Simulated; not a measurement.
# LiF2: a trial structure relaxed

Where does LiF2 go from the start given, random cell with space group Pmn2_1 (No. 31)?

Method: DFT PBE, scalar-relativistic, plane waves, PAW.

### Step 1. The structure to begin with

Symmetry: Pmn2_1, No. 31, orthorhombic system. Conventional cell: a = 4.772 Å, b = 3.812 Å, c = 4.425 Å, α = 90.00°, β = 90.00°, γ = 90.00°. Li (site symmetry m) has 4 F at 1.73 to 2.01 Å as nearest neighbours. F (site symmetry 1) is surrounded by 1 F at 1.59 Å and 2 Li at 1.73 to 2.01 Å.

Coordinates:

```
CELL_PARAMETERS angstrom
4.77162 0.00000 0.00000
0.00000 3.81204 0.00000
0.00000 0.00000 4.42509
ATOMIC_POSITIONS crystal
Li 0.00000 0.50000 0.25000
Li 0.50000 0.50000 0.75000
F 0.33333 0.28327 0.45752
F 0.66667 0.28327 0.45752
F 0.16667 0.71673 0.95752
F 0.83333 0.71673 0.95752
```

### Step 2. Coarse relaxation

Contents of input.yaml:

```yaml
crystal:
  lattice:
    - [4.7716246852, 0.0, 0.0]
    - [0.0, 3.8120438179, 0.0]
    - [0.0, 0.0, 4.4250897755]
  atoms:
    - { symbol: Li, position: [0.0, 0.5, 0.25] }
    - { symbol: Li, position: [0.5, 0.5, 0.75] }
    - { symbol: F, position: [0.3333333333, 0.2832720069, 0.4575172803] }
    - { symbol: F, position: [0.6666666667, 0.2832720069, 0.4575172803] }
    - { symbol: F, position: [0.1666666667, 0.7167279931, 0.9575172803] }
    - { symbol: F, position: [0.8333333333, 0.7167279931, 0.9575172803] }
basis:
  ecutwfc: 420
kpoints:
  mp_grid: { grid: [4, 4, 4] }
hamiltonian:
  xc: pbe
scf:
  occupations: { method: gaussian, width: 0.1 }
  lower_state_search: "off"
output:
  forces: true
  stress: true
  eigenvalues: true
relax:
  adjacent_minimum: "off"
  f_tol: 0.04
  max_steps: 70
  cell: { stress_tol: 0.4 }
```

Launch:

```console
dft run input.yaml --threads 1 --pin off --max-ram 2560MiB --backend cpu --events-out ev --progress --plain --runs-dir out
```

Output:

```text
Warning: RAYON_NUM_THREADS=1 ignored (pool sized by the plan → 1); use --threads N
Engine: dft, aarch64-unknown-linux-gnu
Pseudopotentials: kind: paw
Pseudopotential: Li, paw, valence charge 3, recommended cutoff 420 eV (normal), Li.paw
Pseudopotential: F, paw, valence charge 7, recommended cutoff 420 eV (normal), F.paw
Functional definition: PBE
  parameter kappa = 0.804
  parameter beta = 0.06672455060314922
  exchange = pbe_x(kappa = kappa, mu = beta*pi^2/3)
  correlation = pbe_c(beta = beta)
Crystal: 6 atoms, lattice volume = 80.491 Å³
Basis set: ecut = 420 eV, 1569 PW (Γ), exchange–correlation on 64×54×60 points (8 copies of the dense FFT grid, shifted against one another)
Bands: 23, of which v1, the nominal top of the filled ones, is band 17 counted from 1 (16 counted from 0)
Symmetry: 4 space group operations
Space group: Pmn21 (ITA 31), of the structure as read, at distance tolerance 4.3e-5 Å
k-points: 27 of 64 (time reversal used)
Non-local potential: Li, projectors of the file, l = 0: 3, l = 1: 2, l = 2: 1
Non-local potential: F, projectors of the file, l = 0: 2, l = 1: 2, l = 2: 1
PAW form: soft (Blöchl's): semilocal exchange-correlation on the pseudo side does not see the compensation charge
PAW one-centre angular grid: Li, 110 points (default); XC on 64 Gauss nodes
PAW one-centre angular grid: F, 110 points (default); XC on 64 Gauss nodes
Initial density: superposition of atomic densities (neutral atoms: chi_scale 0, normalization atom), corrected by the library's trained network
Initial wavefunctions: pseudopotential atomic-orbital guess
Functional: x = pbe(κ = 0.804, μ = 0.2195149727645171), c = pbe(β = 0.06672455060314922)
SCF iter   1: F=—  HF=-3639.470891 eV  |F-HF|=—  |Δ(HF+E_count)|=         —  Δρ=2.61e-3  dr2=1.79e-3  ethr=1.77e-3  ⟨swp⟩=5.6  Hψ=2983  notcnv=0  defer=19
preconditioner: auto → LDOS  [metal: Δε(μ)=0.008 eV  Ē_g=16.840 eV  σ=0.100 eV  W_gap=0.04  n_scr=18 (ndim 8)  ℏωp=22.7 eV  f_vac=0.292  D(μ)=10.95/eV (n_scr^D=158)  β→1.0]
SCF iter   2: F=—  HF=-3639.472257 eV  |F-HF|=—  |Δ(HF+E_count)|=   1.37e-3  Δρ=9.39e-4  dr2=3.34e-4  ethr=5.25e-6  ⟨swp⟩=2.0  Hψ=1254  notcnv=0  defer=27
SCF iter   3: F=—  HF=-3639.472277 eV  |F-HF|=—  |Δ(HF+E_count)|=   2.07e-5  Δρ=4.43e-4  dr2=9.92e-5  ethr=9.81e-7  ⟨swp⟩=2.0  Hψ=900  notcnv=0  defer=27
SCF iter   4: F=—  HF=-3639.470676 eV  |F-HF|=—  |Δ(HF+E_count)|=   1.60e-3  Δρ=3.32e-4  dr2=6.03e-5  ethr=2.92e-7  ⟨swp⟩=2.4  Hψ=964  notcnv=0  defer=27
SCF iter   5: F=—  HF=-3639.470678 eV  |F-HF|=—  |Δ(HF+E_count)|=   1.16e-6  Δρ=1.74e-4  dr2=1.18e-5  ethr=1.77e-7  ⟨swp⟩=2.5  Hψ=978  notcnv=0  defer=27
SCF iter   6: F=—  HF=-3639.470687 eV  |F-HF|=—  |Δ(HF+E_count)|=   9.51e-6  Δρ=3.75e-5  dr2=5.87e-7  ethr=3.48e-8  ⟨swp⟩=2.0  Hψ=881  notcnv=0  defer=27
SCF iter   7: F=-3639.470687 eV  HF=-3639.470687 eV  |F-HF|=2.17e-9  |Δ(HF+E_count)|=   1.55e-7  Δρ=6.70e-6  dr2=1.35e-8  ethr=2.94e-10  ⟨swp⟩=7.6  Hψ=2613  notcnv=0
SCF 1 converged in 7 iterations: F = -3639.470687 eV  dr2 = 1.35e-8
relax step   1: F+E_penalty+E_count = -3639.47068732 eV  Δ(F+E_penalty+E_count) = +0.000e0 eV  max|allowed force component| = 6.964e0 eV/Å  Δτ_max = 0.0000 Å  P = +15.295 GPa  Ω = 80.491 Å³  (7 SCF iters, dr2 threshold 1.00e-7 eV, accepted)
Crystal: 6 atoms, lattice volume = 80.945 Å³
Basis set: ecut = 420 eV, 1585 PW (Γ), exchange–correlation on 64×54×60 points (8 copies of the dense FFT grid, shifted against one another)
Initial density: handed on by an earlier stage of this run
Initial wavefunctions: those handed on with the density
iter 1 solved again at ethr=7.59e-4 eV; its pass at ethr=3.10e-3 eV (dr2=2.58e-1 eV) is discarded
SCF iter   1: F=—  HF=-3641.083907 eV  |F-HF|=—  |Δ(HF+E_count)|=         —  Δρ=5.08e-2  dr2=2.58e-1  ethr=7.59e-4  ⟨swp⟩=1.9  Hψ=3333  notcnv=0
preconditioner: auto → LDOS  [metal: Δε(μ)=0.007 eV  Ē_g=16.537 eV  σ=0.100 eV  W_gap=0.04  n_scr=18 (ndim 8)  ℏωp=22.6 eV  f_vac=0.274  D(μ)=10.89/eV (n_scr^D=160)  β→1.0]
SCF iter   2: F=—  HF=-3641.099152 eV  |F-HF|=—  |Δ(HF+E_count)|=   1.52e-2  Δρ=9.55e-3  dr2=2.61e-2  ethr=7.58e-4  ⟨swp⟩=2.0  Hψ=1183  notcnv=0
SCF iter   3: F=—  HF=-3641.092446 eV  |F-HF|=—  |Δ(HF+E_count)|=   6.71e-3  Δρ=3.19e-3  dr2=3.72e-3  ethr=7.66e-5  ⟨swp⟩=2.0  Hψ=1078  notcnv=0  defer=1
SCF iter   4: F=—  HF=-3641.093017 eV  |F-HF|=—  |Δ(HF+E_count)|=   5.70e-4  Δρ=1.82e-3  dr2=1.61e-3  ethr=1.09e-5  ⟨swp⟩=2.7  Hψ=1029  notcnv=0  defer=1
SCF iter   5: F=—  HF=-3641.093166 eV  |F-HF|=—  |Δ(HF+E_count)|=   1.49e-4  Δρ=1.09e-3  dr2=3.98e-4  ethr=4.74e-6  ⟨swp⟩=2.5  Hψ=1001  notcnv=0  defer=1
SCF iter   6: F=—  HF=-3641.092951 eV  |F-HF|=—  |Δ(HF+E_count)|=   2.14e-4  Δρ=2.85e-4  dr2=4.67e-5  ethr=1.17e-6  ⟨swp⟩=2.3  Hψ=952  notcnv=0  defer=1
SCF iter   7: F=—  HF=-3641.092961 eV  |F-HF|=—  |Δ(HF+E_count)|=   9.92e-6  Δρ=3.99e-5  dr2=8.60e-7  ethr=1.37e-7  ⟨swp⟩=2.0  Hψ=908  notcnv=0  defer=1
SCF iter   8: F=-3641.092962 eV  HF=-3641.092962 eV  |F-HF|=7.79e-9  |Δ(HF+E_count)|=   8.61e-7  Δρ=8.96e-6  dr2=2.42e-8  ethr=1.76e-9  ⟨swp⟩=6.9  Hψ=2582  notcnv=0
SCF 2 converged in 8 iterations: F = -3641.092962 eV  dr2 = 2.42e-8
relax step   2: F+E_penalty+E_count = -3641.09296220 eV  Δ(F+E_penalty+E_count) = -1.622e0 eV  max|allowed force component| = 2.732e0 eV/Å  Δτ_max = 0.1146 Å  P = +5.654 GPa  Ω = 80.945 Å³  energy of the carried Pulay correction = -1.734e-3 eV  (8 SCF iters, dr2 threshold 6.00e-7 eV, accepted)
Crystal: 6 atoms, lattice volume = 79.519 Å³
Basis set: ecut = 420 eV, 1549 PW (Γ), exchange–correlation on 64×54×60 points (8 copies of the dense FFT grid, shifted against one another)
iter 1 solved again at ethr=4.48e-4 eV; its pass at ethr=3.10e-3 eV (dr2=1.52e-1 eV) is discarded
SCF iter   1: F=—  HF=-3641.625814 eV  |F-HF|=—  |Δ(HF+E_count)|=         —  Δρ=4.04e-2  dr2=1.53e-1  ethr=4.48e-4  ⟨swp⟩=1.9  Hψ=3365  notcnv=0
preconditioner: auto → LDOS  [metal: Δε(μ)=0.010 eV  Ē_g=16.575 eV  σ=0.100 eV  W_gap=0.06  n_scr=18 (ndim 8)  ℏωp=22.8 eV  f_vac=0.256  D(μ)=10.78/eV (n_scr^D=160)  β→1.0]
SCF iter   2: F=—  HF=-3641.645165 eV  |F-HF|=—  |Δ(HF+E_count)|=   1.94e-2  Δρ=9.22e-3  dr2=2.39e-2  ethr=4.48e-4  ⟨swp⟩=2.1  Hψ=1190  notcnv=0
SCF iter   3: F=—  HF=-3641.635807 eV  |F-HF|=—  |Δ(HF+E_count)|=   9.36e-3  Δρ=1.93e-3  dr2=1.35e-3  ethr=7.04e-5  ⟨swp⟩=2.1  Hψ=962  notcnv=0
SCF iter   4: F=—  HF=-3641.635961 eV  |F-HF|=—  |Δ(HF+E_count)|=   1.53e-4  Δρ=9.14e-4  dr2=4.17e-4  ethr=3.96e-6  ⟨swp⟩=2.4  Hψ=1021  notcnv=0
SCF iter   5: F=—  HF=-3641.635994 eV  |F-HF|=—  |Δ(HF+E_count)|=   3.35e-5  Δρ=4.87e-4  dr2=8.93e-5  ethr=1.23e-6  ⟨swp⟩=2.6  Hψ=980  notcnv=0
SCF iter   6: F=—  HF=-3641.636074 eV  |F-HF|=—  |Δ(HF+E_count)|=   7.95e-5  Δρ=9.98e-5  dr2=5.62e-6  ethr=2.63e-7  ⟨swp⟩=2.8  Hψ=1048  notcnv=0
SCF iter   7: F=-3641.636074 eV  HF=-3641.636074 eV  |F-HF|=8.67e-8  |Δ(HF+E_count)|=   3.27e-7  Δρ=1.21e-5  dr2=7.10e-8  ethr=1.76e-9  ⟨swp⟩=3.3  Hψ=2390  notcnv=0
SCF 3 converged in 7 iterations: F = -3641.636074 eV  dr2 = 7.10e-8
relax step   3: F+E_penalty+E_count = -3641.63607410 eV  Δ(F+E_penalty+E_count) = -5.431e-1 eV  max|allowed force component| = 1.565e0 eV/Å  Δτ_max = 0.0966 Å  P = +1.889 GPa  Ω = 79.519 Å³  energy of the carried Pulay correction = +3.742e-3 eV  (7 SCF iters, dr2 threshold 6.00e-7 eV, accepted)
[... from here on, the SCF cycles and remarks between the steps are left out ...]
relax step   4: F+E_penalty+E_count = -3642.03593068 eV  Δ(F+E_penalty+E_count) = -3.999e-1 eV  max|allowed force component| = 8.662e-1 eV/Å  Δτ_max = 0.1034 Å  P = +0.606 GPa  Ω = 75.598 Å³  energy of the carried Pulay correction = +1.931e-2 eV  (7 SCF iters, dr2 threshold 6.00e-7 eV, accepted)
relax step   5: F+E_penalty+E_count = -3642.23417361 eV  Δ(F+E_penalty+E_count) = -1.982e-1 eV  max|allowed force component| = 2.236e-1 eV/Å  Δτ_max = 0.1056 Å  P = +1.721 GPa  Ω = 71.065 Å³  energy of the carried Pulay correction = +3.833e-2 eV  (6 SCF iters, dr2 threshold 6.00e-7 eV, accepted)
relax step   6: F+E_penalty+E_count = -3642.38420301 eV  Δ(F+E_penalty+E_count) = -1.500e-1 eV  max|allowed force component| = 3.550e-1 eV/Å  Δτ_max = 0.1720 Å  P = +1.416 GPa  Ω = 67.713 Å³  energy of the carried Pulay correction = +5.313e-2 eV  (6 SCF iters, dr2 threshold 6.00e-7 eV, accepted)
relax step   7: F+E_penalty+E_count = -3642.47517423 eV  Δ(F+E_penalty+E_count) = -9.097e-2 eV  max|allowed force component| = 4.007e-1 eV/Å  Δτ_max = 0.1117 Å  P = +1.149 GPa  Ω = 66.162 Å³  energy of the carried Pulay correction = +6.022e-2 eV  (5 SCF iters, dr2 threshold 6.00e-7 eV, accepted)
relax step   8: F+E_penalty+E_count = -3642.64116346 eV  Δ(F+E_penalty+E_count) = -1.660e-1 eV  max|allowed force component| = 3.322e-1 eV/Å  Δτ_max = 0.1952 Å  P = -0.817 GPa  Ω = 65.117 Å³  energy of the carried Pulay correction = +6.508e-2 eV  (6 SCF iters, dr2 threshold 6.00e-7 eV, accepted)
relax step   9: F+E_penalty+E_count = -3642.74034028 eV  Δ(F+E_penalty+E_count) = -9.918e-2 eV  max|allowed force component| = 1.161e-1 eV/Å  Δτ_max = 0.2000 Å  P = +0.113 GPa  Ω = 63.600 Å³  energy of the carried Pulay correction = +7.225e-2 eV  (6 SCF iters, dr2 threshold 6.00e-7 eV, accepted)
relax step  10: F+E_penalty+E_count = -3642.76143727 eV  Δ(F+E_penalty+E_count) = -2.110e-2 eV  max|allowed force component| = 9.747e-3 eV/Å  Δτ_max = 0.1173 Å  P = -0.121 GPa  Ω = 64.233 Å³  energy of the carried Pulay correction = +6.924e-2 eV  (5 SCF iters, dr2 threshold 6.00e-7 eV, accepted)
relax step  11: F+E_penalty+E_count = -3642.76254106 eV  Δ(F+E_penalty+E_count) = -1.104e-3 eV  max|allowed force component| = 2.945e-3 eV/Å  Δτ_max = 0.0068 Å  P = -0.009 GPa  Ω = 64.101 Å³  energy of the carried Pulay correction = +6.986e-2 eV  (4 SCF iters, dr2 threshold 4.28e-7 eV, accepted)
relax step  12: F+E_penalty+E_count = -3642.77820483 eV  Δ(F+E_penalty+E_count) = -1.566e-2 eV  max|allowed force component| = 2.578e-3 eV/Å  Δτ_max = 0.0000 Å  P = +0.197 GPa  Ω = 64.101 Å³  stress off target by 1.81e0 GPa  SCF on the basis re-selected at this cell (its energy is not comparable with the rows above)  (5 SCF iters)
relax step  13: F+E_penalty+E_count = -3642.79427322 eV  Δ(F+E_penalty+E_count) = -1.607e-2 eV  max|allowed force component| = 8.161e-3 eV/Å  Δτ_max = 0.0234 Å  P = +0.426 GPa  Ω = 64.007 Å³  energy of the carried Pulay correction = +6.270e-5 eV  (4 SCF iters, dr2 threshold 6.00e-7 eV, accepted)
relax step  14: F+E_penalty+E_count = -3642.79240568 eV  Δ(F+E_penalty+E_count) = +1.868e-3 eV  max|allowed force component| = 1.183e-3 eV/Å  Δτ_max = 0.0055 Å  P = -0.005 GPa  Ω = 64.567 Å³  energy of the carried Pulay correction = -2.951e-3 eV  (4 SCF iters, dr2 threshold 6.00e-7 eV, accepted)
relax step  15: F+E_penalty+E_count = -3642.80117212 eV  Δ(F+E_penalty+E_count) = -8.766e-3 eV  max|allowed force component| = 9.625e-4 eV/Å  Δτ_max = 0.0000 Å  P = +0.225 GPa  Ω = 64.567 Å³  stress off target by 7.31e-1 GPa  SCF on the basis re-selected at this cell (its energy is not comparable with the rows above)  (5 SCF iters)
relax step  16: F+E_penalty+E_count = -3642.80197181 eV  Δ(F+E_penalty+E_count) = -7.997e-4 eV  max|allowed force component| = 1.279e-3 eV/Å  Δτ_max = 0.0081 Å  P = +0.027 GPa  Ω = 64.845 Å³  energy of the carried Pulay correction = -1.395e-3 eV  (4 SCF iters, dr2 threshold 6.00e-7 eV, accepted)
iter 1 solved again at ethr=1.65e-8 eV; its pass at ethr=3.10e-3 eV (dr2=5.61e-6 eV) is discarded
SCF iter   1: F=—  HF=-3642.804187 eV  |F-HF|=—  |Δ(HF+E_count)|=         —  Δρ=1.68e-4  dr2=1.99e-6  ethr=1.65e-8  ⟨swp⟩=2.3  Hψ=4294  notcnv=0
preconditioner: auto → LDOS  [metal: Δε(μ)=0.018 eV  Ē_g=17.896 eV  σ=0.100 eV  W_gap=0.10  n_scr=14 (ndim 8)  ℏωp=25.3 eV  f_vac=0.135  D(μ)=10.10/eV (n_scr^D=174)  β→1.0]
SCF iter   2: F=—  HF=-3642.803879 eV  |F-HF|=—  |Δ(HF+E_count)|=   3.07e-4  Δρ=2.86e-5  dr2=1.72e-7  ethr=5.86e-9  ⟨swp⟩=2.0  Hψ=1089  notcnv=0
SCF iter   3: F=—  HF=-3642.803879 eV  |F-HF|=—  |Δ(HF+E_count)|=   7.51e-8  Δρ=7.93e-6  dr2=1.21e-8  ethr=5.05e-10  ⟨swp⟩=2.0  Hψ=1034  notcnv=0
SCF iter   4: F=-3642.803879 eV  HF=-3642.803879 eV  |F-HF|=8.14e-10  |Δ(HF+E_count)|=   1.00e-8  Δρ=1.25e-6  dr2=3.79e-10  ethr=1.13e-11  ⟨swp⟩=4.6  Hψ=2042  notcnv=0
SCF 17 converged in 4 iterations: F = -3642.803879 eV  dr2 = 3.79e-10
relax step  17: F+E_penalty+E_count = -3642.80387927 eV  Δ(F+E_penalty+E_count) = -1.907e-3 eV  max|allowed force component| = 1.196e-3 eV/Å  Δτ_max = 0.0000 Å  P = +0.085 GPa  Ω = 64.845 Å³  stress off target by 3.11e-1 GPa  SCF on the basis re-selected at this cell (its energy is not comparable with the rows above)  (4 SCF iters)
basis re-selected at this cell: Δ(F+E_penalty+E_count) = -1.907e-3 eV, ΔP = +0.058 GPa vs the last step (what re-selecting the basis moved, of the pressure what is left beyond the Pulay correction that the steps carried, after the strain that the cell walked since its last selection, with what the two solves' SCF thresholds leave and, on support functions, any second-order correction that the steps lacked; it is no measure of the basis error at this ecutwfc). This SCF's stress stands 3.11e-1 GPa from its target on what of the cell is left free (relax.cell.stress_tol is 4.00e-1 GPa) and its largest allowed force component is 1.20e-3 eV/Å (relax.f_tol is 4.00e-2 eV/Å): within both
SCF converged after 4 iterations
Free energy (F): -3642.803879 eV
Harris-Foulkes:  -3642.803879 eV  (|F-HF|=8.14e-10)
Internal energy: -3642.753386 eV  (E = F + TS)
E sigma→0 (E₀):  -3642.778633 eV
Entropy (-TS):   -0.050493 eV (-8.416 meV/atom)
Fermi energy:    -0.422319 eV
--- Per-component energies (eV) ---
  E_band       = -398.431248
  E_kinetic    = 860.794368
  E_local      = -2679.370258  (includes V_loc(G=0)·N_el)
  E_nonlocal   = 228.086525
  E_hartree    = 955.730174
  E_xc         = -338.520325
  E_vxc        = -433.735051  (∫ρ·V_xc dr)
  E_paw        = -840.935080  (= ΣΔE_a)
  E_vpaw       = -285.675193  (= ΣTr[D̂ρ^β])
  E_aug_tail   = 0.008271  (compensation charges beyond the density's cutoff)
  E_ewald      = -1828.547061
  E_smearing   = -0.050493  (= −TS)
  E_closure    = 0.000000  (closes the sum)
  Σ components = -3642.803879   (vs F -3642.803879, Δ=0.00e0)
--- Forces (eV/Å), atoms counted from 1 ---
  atom   1  Li    -0.00000000    -0.00003001     0.00023237
  atom   2  Li    -0.00000000     0.00003001     0.00023237
  atom   3  F     -0.00119551     0.00006063    -0.00011486
  atom   4  F      0.00119551     0.00006063    -0.00011486
  atom   5  F      0.00119551    -0.00006063    -0.00011486
  atom   6  F     -0.00119551    -0.00006063    -0.00011486
  max |Σ_I F_I| component: 5.31e-6 eV/Å
--- Stress (GPa, compression-positive) ---
        0.018174      -0.000000      -0.000000
       -0.000000      -0.073577      -0.000000
       -0.000000      -0.000000       0.311351
  P = ⅓ Tr σ = 0.0853 GPa (0.853 kbar)
--- Band table (eV; the first three rows and the last of 27) ---
  k-point 0: bands = ["-42.2402", "-42.2318", "-22.2107", "-21.9932", "-20.3686", "-20.1556", "-5.4738", "-5.2267", "-4.0541", "-3.0615", "-2.5547", "-2.3388", "-2.3053", "-1.5588", "-1.2880", "-1.1752", "0.4641", "0.5300", "7.5149", "10.9939", "12.8394", "13.7090", "14.3045"]
  k-point 1: bands = ["-42.2390", "-42.2330", "-22.1799", "-22.0262", "-20.3380", "-20.1874", "-5.4400", "-5.2651", "-3.8321", "-2.9912", "-2.6328", "-2.6278", "-2.1535", "-1.5199", "-1.3566", "-1.3283", "0.4737", "0.5202", "7.9863", "10.3812", "13.2897", "14.1875", "14.6352"]
  k-point 2: bands = ["-42.2360", "-42.2360", "-22.1041", "-22.1041", "-20.2634", "-20.2634", "-5.3547", "-5.3547", "-3.2614", "-3.2614", "-2.8150", "-2.8150", "-1.7695", "-1.7695", "-1.4250", "-1.4250", "0.4970", "0.4970", "9.1313", "9.1313", "14.4127", "14.4127", "15.0575"]
  k-point 26: bands = ["-42.2275", "-42.2275", "-21.2713", "-21.2713", "-21.1559", "-21.1559", "-3.4474", "-3.4474", "-3.1320", "-3.1320", "-2.6194", "-2.6194", "-2.5283", "-2.5283", "-2.0275", "-2.0275", "-2.0006", "-2.0006", "12.1685", "12.1685", "12.8053", "12.8053", "13.0754"]
--- Relaxed structure (14 steps of the walk, 14 accepted, 3 SCFs on fresh bases) ---
  F+E_penalty+E_count = -3642.80387927 eV   max|allowed force component| = 1.196e-3 eV/Å   (the final SCF, on the basis selected at the relaxed cell)
  cell:  # Å, volume = 64.8445 Å³
    - [4.084247328772649, 4.711691647797974e-17, -2.091854003793129e-19]
    - [3.764163404039079e-17, 3.133952421748317, 1.3802814476365916e-32]
    - [-1.939935006358474e-19, 1.6022558010924853e-32, 5.066041651845733]
  atoms:
    - { symbol: Li, position: [-1.2507119957457038e-17, 0.7499934710688522, 0.28443404630758656] }
    - { symbol: Li, position: [0.5, 0.25000652893114783, 0.7844340463075864] }
    - { symbol: F, position: [0.24935678483946802, 0.24998686346120177, 0.44030025714620663] }
    - { symbol: F, position: [0.7506432151605319, 0.24998686346120177, 0.44030025714620663] }
    - { symbol: F, position: [0.25064321516053195, 0.7500131365387983, 0.9403002571462066] }
    - { symbol: F, position: [0.7493567848394681, 0.7500131365387983, 0.9403002571462066] }
```

Wall time 78 s (1 thread of Arm Neoverse V2, shared host); peak memory 0.35 GiB.

Relaxation path:

| step | energy from step 1 (eV/cell) | largest force component (eV/Å) | pressure (GPa) | volume (Å³) |
| --- | --- | --- | --- | --- |
| 1 | 0.0000 | 6.9636 | 15.30 | 80.49 |
| 2 | -1.6223 | 2.7315 | 5.65 | 80.95 |
| 3 | -2.1654 | 1.5646 | 1.89 | 79.52 |
| 4 | -2.5652 | 0.8662 | 0.61 | 75.60 |
| 5 | -2.7635 | 0.2235 | 1.72 | 71.07 |
| 6 | -2.9135 | 0.3550 | 1.42 | 67.71 |
| 7 | -3.0045 | 0.4007 | 1.15 | 66.16 |
| 8 | -3.1705 | 0.3322 | -0.82 | 65.12 |
| 9 | -3.2697 | 0.1161 | 0.11 | 63.60 |
| 10 | -3.2908 | 0.0097 | -0.12 | 64.23 |
| 11 | -3.2919 | 0.0029 | -0.01 | 64.10 |
| 12 | -3.3075 | 0.0026 | 0.20 | 64.10 |
| 13 | -3.3236 | 0.0082 | 0.43 | 64.01 |
| 14 | -3.3217 | 0.0012 | -0.01 | 64.57 |
| 15 | -3.3305 | 0.0010 | 0.23 | 64.57 |
| 16 | -3.3313 | 0.0013 | 0.03 | 64.84 |
| 17 | -3.3332 | 0.0012 | 0.09 | 64.84 |

Step 1 is the start. Steps 12, 15, 17 each repeat the geometry before them on a plane-wave basis chosen anew, so the energy can jump there without any move. The walk judges its steps with a correction for the finite basis (Pulay term) that this column leaves out, so accepted steps can climb here and lower ones be refused.

|  | before | after | change |
| --- | --- | --- | --- |
| a (Å) | 4.772 | 4.084 | -14.4 % |
| b (Å) | 3.812 | 3.134 | -17.8 % |
| c (Å) | 4.425 | 5.066 | +14.5 % |
| volume (Å³/atom) | 13.42 | 10.81 | -19.4 % |
| shortest distance (Å) | 1.591 | 2.022 | +27.1 % |
| space group (0.01 Å) | Pmn2_1 | Imm2 | changed |

[end of part 1 of 3]
